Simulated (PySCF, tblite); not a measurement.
# C5H8F2GeSi: geometry, infrared bands and NMR shifts

Aim: predict the infrared bands and NMR shifts of C5H8F2GeSi (`C#C[C@@H]1[GeH2][SiH2][C@@H](F)[C@@H]1F`).

The runs use tblite 0.8.0 and PySCF 2.14.0, with density-fitted response routines of our own; the level of theory stands in each step. All values are computed, except where a source is named. Atoms are numbered from 0 throughout.

### 1 The starting structure

17 atoms, charge 0, multiplicity 1; geometry from: force field or distance geometry start.

Bonds of the start (Å): C0–C1 1.24, C1–C2 1.46, C2–Ge3 1.98, Ge3–Si4 2.35, Si4–C5 1.88, C5–F6 1.37, C5–C7 1.50, C7–F8 1.39, C7–C2 1.49, C0–H9 1.05, C2–H10 1.09, Ge3–H11 1.51, Ge3–H12 1.54, Si4–H13 1.44, Si4–H14 1.47, C5–H15 1.12, C7–H16 1.13.

### 2 Relaxing the molecule with GFN2-xTB

What the job is given:

```
{"job": {"kind": "relax", "xc": "GFN2-xTB", "basis": "xTB"}, "charge": 0, "multiplicity": 1}
C      2.809800    -1.572900     0.630700
C      1.797000    -1.133900     0.071300
C      0.615500    -0.606300    -0.599000
Ge     0.816500     1.358700    -0.480200
Si    -1.376800     1.603900     0.323700
C     -1.781900    -0.180600    -0.104600
F     -2.226300    -0.295300    -1.400200
C     -0.563600    -0.981500     0.228800
F     -0.261100    -0.976800     1.583200
H      3.675000    -1.932500     1.106300
H      0.580300    -0.940800    -1.638400
H      1.029100     2.011300    -1.824700
H      1.841300     1.731200     0.607900
H     -1.381000     1.872400     1.733400
H     -2.121100     2.572900    -0.495300
H     -2.634900    -0.461000     0.557300
H     -0.824600    -2.056900    -0.011200
```

On the command line:

```bash
OMP_NUM_THREADS=1 python probes_run.py task.json out
```

The driver reads the jobs from task.json and runs them one after another.

Output:

```text
step      E/eV     max force
  0    -756.54508    3.950
  1    -756.49286   11.596
  2    -756.94676    1.584
  3    -757.02076    0.883
  4    -757.08072    0.404
  5    -757.10758    0.439
  6    -757.12672    0.354
  7    -757.14743    0.309
  8    -757.16814    0.383
  9    -757.18659    0.363
 10    -757.19792    0.236
 11    -757.20487    0.188
 12    -757.21078    0.216
 13    -757.21638    0.213
 14    -757.22065    0.136
 15    -757.22339    0.115
 16    -757.22557    0.111
 17    -757.22817    0.140
 18    -757.23119    0.143
 19    -757.23397    0.148
 20    -757.23621    0.132
 21    -757.23846    0.140
 22    -757.24132    0.141
 23    -757.24472    0.161
 24    -757.24808    0.142
 25    -757.25110    0.137
 26    -757.25421    0.150
 27    -757.25808    0.149
 28    -757.26241    0.152
 29    -757.26596    0.132
 30    -757.26856    0.125
 31    -757.27099    0.111
 32    -757.27348    0.144
 33    -757.27586    0.129
 34    -757.27785    0.098
 35    -757.27940    0.095
 36    -757.28061    0.073
 37    -757.28150    0.073
 38    -757.28211    0.064
 39    -757.28264    0.048
 40    -757.28317    0.050
 41    -757.28364    0.056
 42    -757.28401    0.045
 43    -757.28433    0.050
 44    -757.28474    0.048
 45    -757.28522    0.054
 46    -757.28567    0.050
 47    -757.28602    0.043
 48    -757.28638    0.059
 49    -757.28697    0.063
 50    -757.28790    0.088
 51    -757.28890    0.078
 52    -757.28957    0.071
 53    -757.28992    0.050
 54    -757.29020    0.042
 55    -757.29079    0.063
 56    -757.29172    0.079
 57    -757.29289    0.077
 58    -757.29405    0.097
 59    -757.29521    0.096
 60    -757.29661    0.119
 61    -757.29842    0.111
 62    -757.30044    0.108
 63    -757.30230    0.110
 64    -757.30383    0.100
 65    -757.30514    0.101
 66    -757.30631    0.125
 67    -757.30717    0.055
 68    -757.30769    0.126
 69    -757.30832    0.068
 70    -757.30911    0.116
 71    -757.30988    0.118
 72    -757.31081    0.174
 73    -757.31173    0.072
 74    -757.31248    0.071
 75    -757.31289    0.047
 76    -757.31315    0.057
 77    -757.31339    0.044
 78    -757.31363    0.044
 79    -757.31384    0.044
 80    -757.31399    0.031
 81    -757.31409    0.039
 82    -757.31417    0.028
 83    -757.31424    0.022
 84    -757.31429    0.016
 85    -757.31433    0.014
 86    -757.31437    0.015
 87    -757.31442    0.017
 88    -757.31448    0.019
 89    -757.31455    0.019
 90    -757.31459    0.012
 91    -757.31461    0.011
 92    -757.31463    0.012
 93    -757.31466    0.013
 94    -757.31469    0.013
 95    -757.31472    0.012
 96    -757.31474    0.009
```

The steps of the relaxation: (not every step is listed) (the energy doesn't fall at every step)

```
step  energy from step 0 (eV)  largest force (eV/Å)
   0                   0.0000                3.9497
   1                   0.0522               11.5963
   2                  -0.4017                1.5845
   3                  -0.4757                0.8825
   4                  -0.5356                0.4039
   5                  -0.5625                0.4393
   6                  -0.5816                0.3542
   7                  -0.6024                0.3089
   8                  -0.6231                0.3834
  16                  -0.6805                0.1110
  24                  -0.7030                0.1423
  32                  -0.7284                0.1441
  40                  -0.7381                0.0502
  48                  -0.7413                0.0587
  56                  -0.7466                0.0791
  64                  -0.7587                0.0999
  72                  -0.7657                0.1739
  80                  -0.7689                0.0313
  88                  -0.7694                0.0190
  91                  -0.7695                0.0112
  92                  -0.7695                0.0123
  93                  -0.7696                0.0131
  94                  -0.7696                0.0128
  95                  -0.7696                0.0118
  96                  -0.7697                0.0087
```

Distances of close pairs at the start and the end, largest changes first:

```
   bond  before (Å)  after (Å)  change (Å)
 Si4–C5       1.879      1.936      +0.056
  C0–C1       1.238      1.198      -0.040
  C2–C7       1.489      1.526      +0.037
Ge3–H12       1.540      1.504      -0.036
 C7–H16       1.132      1.097      -0.035
 C2–Ge3       1.979      2.014      +0.035
  C5–C7       1.496      1.526      +0.030
Si4–H13       1.435      1.461      +0.026
```

The end geometry stands in the next job.

### 3 Harmonic vibrations with GFN2-xTB

What the job is given:

```
{"job": {"kind": "ir", "xc": "GFN2-xTB", "basis": "xTB"}, "charge": 0, "multiplicity": 1}
C      2.847116    -1.841556     0.191483
C      1.863468    -1.243747    -0.139694
C      0.670468    -0.513594    -0.483301
Ge     0.804165     1.477742    -0.214343
Si    -1.504425     1.698884     0.127872
C     -1.790020    -0.210842    -0.008797
F     -2.060948    -0.537762    -1.327313
C     -0.500485    -0.909934     0.410934
F     -0.229681    -0.446237     1.696099
H      3.711093    -2.371149     0.461875
H      0.400182    -0.740443    -1.519532
H      1.495934     2.076029    -1.417737
H      1.753045     1.726932     0.925673
H     -1.929791     2.126848     1.458036
H     -2.291721     2.309678    -0.940286
H     -2.630865    -0.590336     0.579157
H     -0.614532    -1.998483     0.488889
```

Output:

```text
mode    cm-1     km/mol
  1      45.9      0.97
  2      89.5      2.53
  3     106.0      0.19
  4     139.0      6.03
  5     168.8      5.66
  6     222.5      3.80
  7     275.7      5.83
  8     320.7     24.13
  9     327.9      3.27
 10     341.0      6.27
 11     373.1      4.74
 12     419.3      1.63
 13     458.5      2.64
 14     495.8     36.46
 15     520.9     16.58
 16     548.6     90.97
 17     556.8    219.92
 18     574.1    201.54
 19     620.3     22.65
 20     628.2     44.27
 21     658.4     14.52
 22     697.9    126.71
 23     730.5     46.82
 24     734.4    221.06
 25     851.7    163.31
 26     916.6     33.79
 27     993.2     75.10
 28    1038.0     25.48
 29    1044.6     12.91
 30    1081.2     21.89
 31    1117.5      8.99
 32    1161.9     14.19
 33    1232.2      7.45
 34    1253.6      7.00
 35    1277.8     13.86
 36    1282.0     23.08
 37    1905.8    299.94
 38    1989.8    413.05
 39    2276.3    152.20
 40    2279.0     20.12
 41    2287.6    412.14
 42    2912.0     45.99
 43    2922.6     22.11
 44    2934.3     38.80
 45    3396.4      6.08
```

The strongest bands and the atoms that carry them (share of the mass-weighted mode):

```
cm⁻¹  km/mol                                 atoms
 557   219.9                    H14 34 %, H11 33 %
 574   201.5  H13 35 %, H12 15 %, C5 14 %, C7 10 %
 734   221.1                    H13 39 %, H14 38 %
 852   163.3                    H11 48 %, H12 47 %
1906   299.9                    H11 80 %, H12 19 %
1990   413.1                    H12 80 %, H11 19 %
2276   152.2                    H13 51 %, H14 46 %
2288   412.1                    H14 50 %, H13 45 %
```

### 4 Shielding tensors: PBE0/pcSseg-1

Same as in step 3 but for these lines:

```diff
@@ -1,2 +1,2 @@
-{"job": {"kind": "ir", "xc": "GFN2-xTB", "basis": "xTB"}, "charge": 0, "multiplicity": 1}
+{"job": {"kind": "nmr", "xc": "PBE0", "basis": "pcSseg-1"}, "charge": 0, "multiplicity": 1}
 C      2.847116    -1.841556     0.191483
```

Method: GIAO PBE0/pcSseg-1 NMR shielding, non-relativistic, gas phase.

Output:

```text
coarse grid: 70104 points
cycle   1  E = -2760.2491814824  dE =  4.984e-01  |g| = 1.059e+00  |ddm| = 4.181e+00
cycle   2  E = -2760.1705950001  dE =  7.859e-02  |g| = 1.238e+00  |ddm| = 1.579e+00
cycle   3  E = -2760.3599393815  dE = -1.893e-01  |g| = 1.869e-01  |ddm| = 1.010e+00
cycle   4  E = -2760.3648079808  dE = -4.869e-03  |g| = 8.654e-02  |ddm| = 1.892e-01
cycle   5  E = -2760.3660963681  dE = -1.288e-03  |g| = 3.123e-02  |ddm| = 7.814e-02
cycle   6  E = -2760.3663173666  dE = -2.210e-04  |g| = 6.433e-03  |ddm| = 2.685e-02
cycle   7  E = -2760.3663256580  dE = -8.291e-06  |g| = 1.255e-03  |ddm| = 6.246e-03
final grid: 147192 points
cycle   8  E = -2760.3664096102  dE = -1.070e-08  |g| = 1.458e-03  |ddm| = 5.453e-03
cycle   9  E = -2760.3664092199  dE =  3.903e-07  |g| = 2.078e-03  |ddm| = 3.190e-03
cycle  10  E = -2760.3664100139  dE = -7.940e-07  |g| = 4.389e-04  |ddm| = 1.758e-03
cycle  11  E = -2760.3664100606  dE = -4.663e-08  |g| = 8.375e-05  |ddm| = 3.811e-04
cycle  12  E = -2760.3664100620  dE = -1.423e-09  |g| = 1.114e-05  |ddm| = 8.352e-05
cycle  13  E = -2760.3664100620  dE = -1.910e-11  |g| = 3.072e-06  |ddm| = 9.252e-06
converged SCF energy = -2760.3664100620

GIAO shielding tensors (ppm)
atom      isotropic    diamagn.    paramagn.     s11        s22        s33       span
  0 C      109.270     259.162    -149.892     32.887     46.720    248.203    215.317
  1 C       99.224     253.537    -154.312     -6.613      7.497    296.789    303.402
  2 C      161.664     252.932     -91.268    145.465    163.702    175.824     30.359
  3 Ge    1549.202    2756.282   -1207.080   1459.139   1519.018   1669.450    210.311
  4 Si     410.039     878.501    -468.462    379.480    410.100    440.536     61.056
  5 C       95.532     246.555    -151.023     56.858     79.721    150.017     93.159
  6 F      421.961     474.050     -52.090    357.939    435.565    472.379    114.440
  7 C       86.606     245.217    -158.610     62.041     78.570    119.208     57.168
  8 F      378.298     475.788     -97.490    355.127    381.558    398.210     43.083
  9 H       30.045      34.618      -4.573     24.605     24.739     40.792     16.187
 10 H       29.042      29.692      -0.650     23.571     28.803     34.751     11.180
 11 H       27.553      28.694      -1.141     21.200     21.858     39.600     18.400
 12 H       27.669      29.131      -1.461     21.035     22.757     39.216     18.181
 13 H       27.542      27.266       0.277     24.053     24.492     34.082     10.029
 14 H       27.668      27.102       0.565     24.041     24.674     34.288     10.246
 15 H       26.162      28.603      -2.441     23.238     25.904     29.344      6.106
 16 H       26.221      29.793      -3.572     23.935     24.223     30.505      6.570
```

Run time: 97 s. Hardware: 1 thread of Arm Neoverse N1, shared host; peak memory 1.1 GiB.

Shifts follow as δ = σ(reference) − σ, with reference shieldings (ppm) from runs at the same level and on the same kind of geometry: ¹H TMS 31.72, ¹³C TMS 186.9, ²⁹Si TMS 349.2, ¹⁹F CFCl3 170.9, ⁷³Ge GeMe4 1331. The references are single molecules in the gas phase, so shifts against H2O, NH3, PH3, H3PO4 or CFCl3 are not on the usual liquid scales and can be off by tens of ppm.

```
atoms                                                    environment  σ (ppm)  δ (ppm)
   C7                                             sp3 CH bonded to F     86.6    100.3
   C5                                      sp3 CH bonded to F and Si     95.5     91.4
   C1                                                  alkyne carbon     99.2     87.7
   C0                                         terminal alkyne carbon    109.3     77.7
   C2                                propargylic sp3 CH bonded to Ge    161.7     25.3
  H15                       hydrogen on an sp3 CH bonded to F and Si    26.16     5.55
  H16                              hydrogen on an sp3 CH bonded to F    26.22     5.50
  H13    hydrogen on a silicon bonded to C, Ge, in a 5-membered ring    27.54     4.17
  H11  hydrogen on a germanium bonded to C, Si, in a 5-membered ring    27.55     4.16
  H14    hydrogen on a silicon bonded to C, Ge, in a 5-membered ring    27.67     4.05
  H12  hydrogen on a germanium bonded to C, Si, in a 5-membered ring    27.67     4.05
  H10                  hydrogen on a propargylic sp3 CH bonded to Ge    29.04     2.68
   H9                           hydrogen on a terminal alkyne carbon    30.05     1.67
  Ge3           germanium bonded to C, Si, 2 H, in a 5-membered ring     1549     -218
  Si4             silicon bonded to C, Ge, 2 H, in a 5-membered ring    410.0    -60.9
   F8                                      fluorine on an sp3 carbon    378.3   -207.4
   F6                                      fluorine on an sp3 carbon    422.0   -251.0
```

The run also stored atomic charges by several schemes (e):

```
atoms  Mulliken    IAO  Hirshfeld  ESP fit
   C0     -0.42  -0.26      -0.12    -0.39
   C1      0.39  -0.03      -0.05    -0.10
   C2     -0.53  -0.36      -0.10     0.08
  Ge3      0.04   0.36       0.24     0.10
  Si4      0.56   0.45       0.24     0.22
   C5     -0.02  -0.09      -0.03    -0.06
   F6     -0.33  -0.32      -0.10    -0.21
   C7      0.17   0.17       0.05     0.04
   F8     -0.32  -0.32      -0.08    -0.21
```

Mayer bond orders: C0–C1 2.45, C1–C2 1.04, C2–Ge3 0.81, Ge3–Si4 0.90, Si4–C5 0.81, C5–F6 0.84, C5–C7 1.01, C7–F8 0.85, C7–C2 0.94.

Ring of atoms C2, Ge3, Si4, C5, C7: NICS(0) -3.9, NICS(1) -5.1, NICS(1)zz -4.1 ppm (means of both faces; NICS(1) differs between them: -6.8 and -3.4).

The two faces differ (NICS(1)zz -8.1 and -0.1 ppm).

### 5 Outcome

| quantity | value |
| --- | --- |
| strongest single infrared mode (GFN2-xTB) | 1990 cm⁻¹, 413 km/mol |
| zero-point energy (GFN2-xTB) | 66.1 kcal/mol |
| ¹³C shifts against TMS (PBE0/pcSseg-1) | 100.3, 91.4, 87.7, 77.7, 25.3 ppm |
| ¹H shifts against TMS (PBE0/pcSseg-1) | 5.55, 5.50, 4.17, 4.16, 4.05, 4.05, 2.68, 1.67 ppm |
| ⁷³Ge shifts against GeMe4 (PBE0/pcSseg-1) | -218 ppm |
| ²⁹Si shifts against TMS (PBE0/pcSseg-1) | -60.9 ppm |
| ¹⁹F shifts against CFCl3 (PBE0/pcSseg-1) | -207.4, -251.0 ppm |

What this shows: Over 96 steps the energy fell by 0.770 eV; of the close pairs, Si4–C5 changed most, 1.879 to 1.936 Å. All 45 modes are real, so the xTB geometry is a minimum. The strongest single mode, at 1990 cm⁻¹, moves mainly H12. Unscaled tight-binding wavenumbers are off by several per cent, some by more. Its intensities can rank the bands wrongly. The most deshielded carbon is C7 (sp3 CH bonded to F), at 100.3 ppm: pulled downfield by the heteroatom. H15 (hydrogen on an sp3 CH bonded to F and Si) lies farthest downfield among hydrogen, at 5.55 ppm; its carbon carries F, which withdraws density. At PBE0/pcSseg-1: The widest tensor belongs to C1: span 303 ppm, with a paramagnetic part of -154 ppm. Spin-orbit coupling is left out, which matters for shieldings and couplings at and beside the heavy atoms.
